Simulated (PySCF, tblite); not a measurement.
**BH₄MoO₇ radical, an adsorbate on a surface model (molybdenum oxide monomer): infrared bands and interaction energy**

What infrared bands and interaction energy should one expect for `[O]=[Mo](=[O])([OH])[O]B(O)O` with `[OH]`?

Computed with tblite 0.8.0 and PySCF 2.14.0; each step states its level. No surroundings beyond the atoms listed, unless a continuum is named. Atoms count from 0, parts from 1.

### 1 Starting point

13 atoms, charge 0, multiplicity 2; geometry: rigid parts in contact. Parts: 1 = atoms 0–10, `[O]=[Mo](=[O])([OH])[O]B(O)O`, charge 0; 2 = atoms 11–12, `[OH]`, charge 0.

### 2 Search for minima with GFN2-xTB

Job settings and geometry (Å):

```
{"job": {"kind": "dock", "xc": "GFN2-xTB", "basis": "xTB"}, "charge": 0, "multiplicity": 2, "parts": [{"atoms": "0-10", "charge": 0, "multiplicity": 1}, {"atoms": "11-12", "charge": 0, "multiplicity": 2}]}
O     -1.353167    -0.812530     2.361632
Mo    -0.792390     0.414204     1.241437
O     -2.070407     1.241223     0.620623
O      0.226720     1.454830     2.004122
O      0.098712    -0.271784    -0.132017
B      0.811316    -0.301423    -1.297454
O      1.218517    -1.483155    -1.801801
O      1.101723     0.862717    -1.935135
H     -1.730133    -1.350067     3.064731
H      1.714160    -1.414496    -2.619275
H      0.774949     1.660482    -1.506863
O     -1.311796     1.252191     3.695185
H     -1.531590     1.928552     4.344976
```

Method: GFN2-xTB search for minima from random contacts, gas phase.

Started as:

```sh
> OMP_NUM_THREADS=1 python cluster_run.py task.json out
```

One launch serves the whole session: the jobs run in the order shown.

Log:

```text
step      E/eV     max force
  0    -923.02888    1.731
  1    -923.09496    1.020
  2    -923.18062    1.147
  3    -923.26962    1.402
  4    -923.34600    1.045
  5    -923.39223    0.754
  6    -923.47946    1.139
  7    -923.58346    1.593
  8    -923.67843    1.728
  9    -923.76300    1.558
 10    -923.85541    0.488
 11    -923.86983    0.633
 12    -923.88495    0.315
 13    -923.89442    0.286
 14    -923.90544    0.328
 15    -923.91463    0.352
 16    -923.92249    0.251
 17    -923.92821    0.217
 18    -923.93536    0.296
 19    -923.94555    0.476
 20    -923.95703    0.507
 21    -923.96615    0.311
 22    -923.97187    0.222
 23    -923.97530    0.212
 24    -923.97905    0.256
 25    -923.98291    0.180
 26    -923.98595    0.189
 27    -923.98879    0.234
 28    -923.99220    0.288
 29    -923.99619    0.247
 30    -923.99931    0.111
 31    -924.00035    0.118
 32    -924.00176    0.124
 33    -924.00314    0.149
 34    -924.00447    0.125
 35    -924.00497    0.091
 36    -924.00521    0.028
 37    -924.00525    0.023
 38    -924.00534    0.018
 39    -924.00544    0.020
 40    -924.00552    0.017
 41    -924.00556    0.018
 42    -924.00561    0.017
 43    -924.00566    0.017
 44    -924.00573    0.017
 45    -924.00580    0.025
 46    -924.00587    0.034
 47    -924.00596    0.036
 48    -924.00606    0.026
 49    -924.00616    0.023
 50    -924.00624    0.025
 51    -924.00632    0.027
 52    -924.00643    0.032
 53    -924.00654    0.027
 54    -924.00662    0.020
 55    -924.00668    0.016
 56    -924.00672    0.015
 57    -924.00676    0.012

distinct minima (kcal/mol above the one taken): 0.00
binding energy -47.372 kcal/mol
```

Step by step:

| step | energy from step 0 (eV) | largest force (eV/Å) |
| --- | --- | --- |
| 0 | 0.0000 | 1.7307 |
| 2 | -0.1517 | 1.1466 |
| 4 | -0.3171 | 1.0454 |
| 6 | -0.4506 | 1.1391 |
| 8 | -0.6496 | 1.7280 |
| 10 | -0.8265 | 0.4876 |
| 12 | -0.8561 | 0.3156 |
| 14 | -0.8766 | 0.3284 |
| 16 | -0.8936 | 0.2516 |
| 18 | -0.9065 | 0.2954 |
| 20 | -0.9282 | 0.5076 |
| 22 | -0.9430 | 0.2215 |
| 24 | -0.9502 | 0.2558 |
| 26 | -0.9571 | 0.1884 |
| 28 | -0.9633 | 0.2880 |
| 30 | -0.9704 | 0.1111 |
| 32 | -0.9729 | 0.1238 |
| 34 | -0.9756 | 0.1248 |
| 36 | -0.9763 | 0.0285 |
| 38 | -0.9765 | 0.0184 |
| 40 | -0.9766 | 0.0169 |
| 42 | -0.9767 | 0.0175 |
| 44 | -0.9769 | 0.0169 |
| 46 | -0.9770 | 0.0342 |
| 48 | -0.9772 | 0.0264 |
| 50 | -0.9774 | 0.0241 |
| 52 | -0.9776 | 0.0321 |
| 54 | -0.9777 | 0.0204 |
| 56 | -0.9778 | 0.0155 |
| 57 | -0.9779 | 0.0124 |

Close pairs (by a distance rule), those that changed most:

| bond | before (Å) | after (Å) | change (Å) |
| --- | --- | --- | --- |
| Mo1–O11 | 2.644 | 1.975 | -0.670 |
| Mo1–O3 | 1.644 | 1.714 | +0.070 |
| Mo1–O4 | 1.775 | 1.785 | +0.010 |
| Mo1–O2 | 1.644 | 1.652 | +0.008 |
| O4–B5 | 1.366 | 1.360 | -0.007 |
| O0–Mo1 | 1.753 | 1.749 | -0.004 |
| B5–O6 | 1.348 | 1.351 | +0.003 |
| O0–H8 | 0.962 | 0.959 | -0.003 |

Bonds that formed: Mo1–O11.

Contacts between the parts in the structure taken on (a selection, picked against the atoms' radii; other short pairs can be missing):

| atoms | distance (Å) | kind (by distance and angle) | angle (°) |
| --- | --- | --- | --- |
| Mo1···O11 | 1.98 | bonding distance | – |
| Mo1···H12 | 2.66 | inside the van der Waals sum | – |

### 3 Harmonic vibrations: GFN2-xTB

Job settings and geometry (Å):

```
{"job": {"kind": "ir", "xc": "GFN2-xTB", "basis": "xTB"}, "charge": 0, "multiplicity": 2, "parts": [{"atoms": "0-10", "charge": 0, "multiplicity": 1}, {"atoms": "11-12", "charge": 0, "multiplicity": 2}]}
O     -1.361077    -1.027636     2.128057
Mo    -0.844514     0.523579     1.505988
O     -2.103847     1.230039     0.704096
O      0.247793     1.779747     1.914565
O      0.135859    -0.147638     0.173870
B      0.754190    -0.245643    -1.033132
O      1.127462    -1.456270    -1.502413
O      0.985197     0.874957    -1.770150
H     -1.738851    -1.765271     2.610976
H      1.524999    -1.428659    -2.374389
H      0.669656     1.687955    -1.367078
O     -1.181919     1.130581     3.354376
H     -1.058333     2.025002     3.695395
```

Method: GFN2-xTB harmonic vibrations, gas phase.

Log:

```text
mode    cm-1     km/mol
  1      10.4      4.76
  2      35.1      5.22
  3      52.3      1.10
  4     105.6      4.16
  5     199.5      8.13
  6     202.0     11.48
  7     232.0      5.03
  8     267.6     46.96
  9     274.7     43.24
 10     279.1     13.05
 11     303.1     34.87
 12     356.8     79.38
 13     387.6     25.75
 14     413.8    233.25
 15     445.4    167.46
 16     464.7     49.41
 17     504.8     48.12
 18     522.2     66.63
 19     533.5      9.33
 20     604.6     25.28
 21     612.4    370.22
 22     653.4    275.03
 23     703.4    105.94
 24     875.8     42.51
 25     907.0     33.94
 26     951.6    245.50
 27     977.3    137.96
 28    1243.1    728.46
 29    1302.5    606.72
 30    3523.2     67.73
 31    3572.5     26.16
 32    3609.1     56.63
 33    3612.1     53.35
```

The strongest bands and the atoms that carry them:

| cm⁻¹ | km/mol | atoms |
| --- | --- | --- |
| 414 | 233.2 | H8 67 %, O0 20 % |
| 612 | 370.2 | B5 47 %, H10 16 %, O7 11 % |
| 653 | 275.0 | H12 61 %, O0 21 % |
| 952 | 245.5 | H9 71 %, O6 11 % |
| 1243 | 728.5 | B5 66 %, O4 12 %, O7 11 % |
| 1302 | 606.7 | B5 71 %, O6 15 % |

Strongest bands of the parts alone (cm⁻¹, km/mol): part 1: 607 (405), 1236 (747), 1314 (576); part 2: 3577 (39). Tight-binding stretches of bonds to Ge, As and heavier atoms can be hundreds of cm⁻¹ off.

On forming the cluster at 298.15 K and 1 atm (harmonic, kcal/mol): zero-point energy +2.23, all enthalpy terms beyond the electronic energy +1.44, −TΔS +9.58.

### 4 Optimising the geometry at PBE0-D3(BJ)/def2-SVP

Job settings and geometry (Å):

```
{"job": {"xc": "PBE0", "basis": "def2-SVP", "d3": "d3bj", "grid": 2, "kind": "geom", "shake": 0.01}, "charge": 0, "multiplicity": 2, "parts": [{"atoms": "0-10", "charge": 0, "multiplicity": 1}, {"atoms": "11-12", "charge": 0, "multiplicity": 2}]}
O     -1.340667    -1.053192     2.132238
Mo    -0.850192     0.519052     1.503832
O     -2.124047     1.227720     0.695443
O      0.281023     1.782005     1.911038
O      0.133046    -0.154319     0.163319
B      0.750282    -0.240823    -1.035518
O      1.137039    -1.458268    -1.502170
O      1.000655     0.880408    -1.775202
H     -1.740680    -1.759866     2.630327
H      1.522303    -1.431094    -2.364365
H      0.660792     1.685038    -1.358252
O     -1.176116     1.131497     3.361077
H     -1.086614     2.035215     3.685798
```

Log:

```text
step   0  E = -621.23587946  max force = 0.052197
step   1  E = -621.24612369  max force = 0.022206
step   2  E = -621.25057414  max force = 0.011134
step   3  E = -621.24993840  max force = 0.014661
step   4  E = -621.25222755  max force = 0.007873
step   5  E = -621.25319298  max force = 0.004441
step   6  E = -621.25415554  max force = 0.005682
step   7  E = -621.25513983  max force = 0.005241
step   8  E = -621.25572907  max force = 0.004145
step   9  E = -621.25640916  max force = 0.003650
step  10  E = -621.25687358  max force = 0.004328
step  11  E = -621.25708445  max force = 0.002561
step  12  E = -621.25737715  max force = 0.002605
step  13  E = -621.25770863  max force = 0.005597
step  14  E = -621.25796888  max force = 0.010868
step  15  E = -621.25855500  max force = 0.006266
step  16  E = -621.25913156  max force = 0.003488
step  17  E = -621.25885924  max force = 0.006860
step  18  E = -621.25976209  max force = 0.005384
step  19  E = -621.25999079  max force = 0.004230
step  20  E = -621.26055893  max force = 0.001713
step  21  E = -621.26066669  max force = 0.001082
step  22  E = -621.26071524  max force = 0.000590
step  23  E = -621.26074292  max force = 0.000585
optimisation timeout
```

It took 29 min on 1 thread of Arm Neoverse N1, shared host.

Relaxation path: (the energy doesn't fall at every step)

| step | energy from step 0 (eV) | largest force component (eV/Å) |
| --- | --- | --- |
| 0 | 0.0000 | 2.6841 |
| 1 | -0.2788 | 1.1419 |
| 2 | -0.3999 | 0.5725 |
| 3 | -0.3826 | 0.7539 |
| 4 | -0.4449 | 0.4048 |
| 5 | -0.4711 | 0.2284 |
| 6 | -0.4973 | 0.2922 |
| 7 | -0.5241 | 0.2695 |
| 8 | -0.5401 | 0.2131 |
| 9 | -0.5586 | 0.1877 |
| 10 | -0.5713 | 0.2226 |
| 11 | -0.5770 | 0.1317 |
| 12 | -0.5850 | 0.1340 |
| 13 | -0.5940 | 0.2878 |
| 14 | -0.6011 | 0.5589 |
| 15 | -0.6170 | 0.3222 |
| 16 | -0.6327 | 0.1794 |
| 17 | -0.6253 | 0.3528 |
| 18 | -0.6499 | 0.2769 |
| 19 | -0.6561 | 0.2175 |
| 20 | -0.6716 | 0.0881 |
| 21 | -0.6745 | 0.0556 |
| 22 | -0.6758 | 0.0303 |
| 23 | -0.6766 | 0.0301 |

Distances of close pairs at the start and the end, largest changes first:

| bond | before (Å) | after (Å) | change (Å) |
| --- | --- | --- | --- |
| Mo1–O3 | 1.744 | 1.847 | +0.103 |
| O0–Mo1 | 1.763 | 1.858 | +0.096 |
| Mo1–O4 | 1.794 | 1.849 | +0.056 |
| O4–B5 | 1.351 | 1.396 | +0.045 |
| O6–H9 | 0.945 | 0.963 | +0.018 |
| O0–H8 | 0.953 | 0.966 | +0.013 |
| B5–O7 | 1.366 | 1.353 | -0.013 |
| Mo1–O11 | 1.983 | 1.994 | +0.011 |

The next job starts from the end point, and lists it.

The optimisation stopped before it met its thresholds, so this geometry is not quite a stationary point, and what follows inherits that.

| at the end point | value |
| --- | --- |
| point group (found at 0.08 Å tolerance) | C1 |
| rotational constants (GHz, main isotopes) | 2.241, 0.780, 0.703 |
| dipole moment (D) | 2.74 |
| ⟨S²⟩ | 0.772 |

Contacts at the end point (a selection, picked against the atoms' radii; other short pairs can be missing):

| atoms | distance (Å) | kind (by distance and angle) | angle (°) |
| --- | --- | --- | --- |
| Mo1···O11 | 1.99 | bonding distance | – |
| Mo1···H12 | 2.57 | inside the van der Waals sum | – |

Against the parts relaxed at this level the binding energy is -18.11 kcal/mol, without counterpoise.

[end of part 1 of 4]
